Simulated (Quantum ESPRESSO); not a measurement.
A Quantum ESPRESSO 7.5 run (LDA) on a crystal of composition Cu3F lists these optical modes at the zone centre:

| symmetry | cm⁻¹ | components | active in |
| --- | --- | --- | --- |
| A2u | 196i | 1 | IR |
| B1g | 167i | 1 | silent |
| A2u | 26i | 1 | IR |
| E1u | 92 | 2 | IR |
| E2g | 376 | 2 | Raman |
| E1u | 382 | 2 | IR |

Task: How many atoms does the primitive cell hold, does the crystal have a centre of inversion, and what is its point group?

Result: 9 optical and 3 acoustic modes make 4 atoms. The labels g and u show a centre of inversion, so no mode is both infrared and Raman active. The point group is 6/mmm (space group P6/mmm, No. 191).

The cell:

```
Cu F
1.0
     3.84850    0.00000    0.00000
    -1.92425    3.33290    0.00000
     0.00000    0.00000    4.40606
Cu F
3 1
Direct
  0.33333 0.66667 0.00000
  0.00000 0.00000 0.00000
  0.66667 0.33333 0.00000
  0.00000 0.00000 0.50000
```

Caveat: the k mesh is coarse (spacing up to 0.47 Å⁻¹), so the values aren't converged; the mesh is thin for the phonons of a metal; some modes are imaginary; the cell is more than 3 GPa from zero pressure, which shifts response properties; the run has no spin polarisation.

Cost: the LDA phonon run behind this took 21 min on one thread of Intel Xeon Platinum 8259CL (Skylake/Cascade Lake). The host was shared with other jobs, which can slow a run.
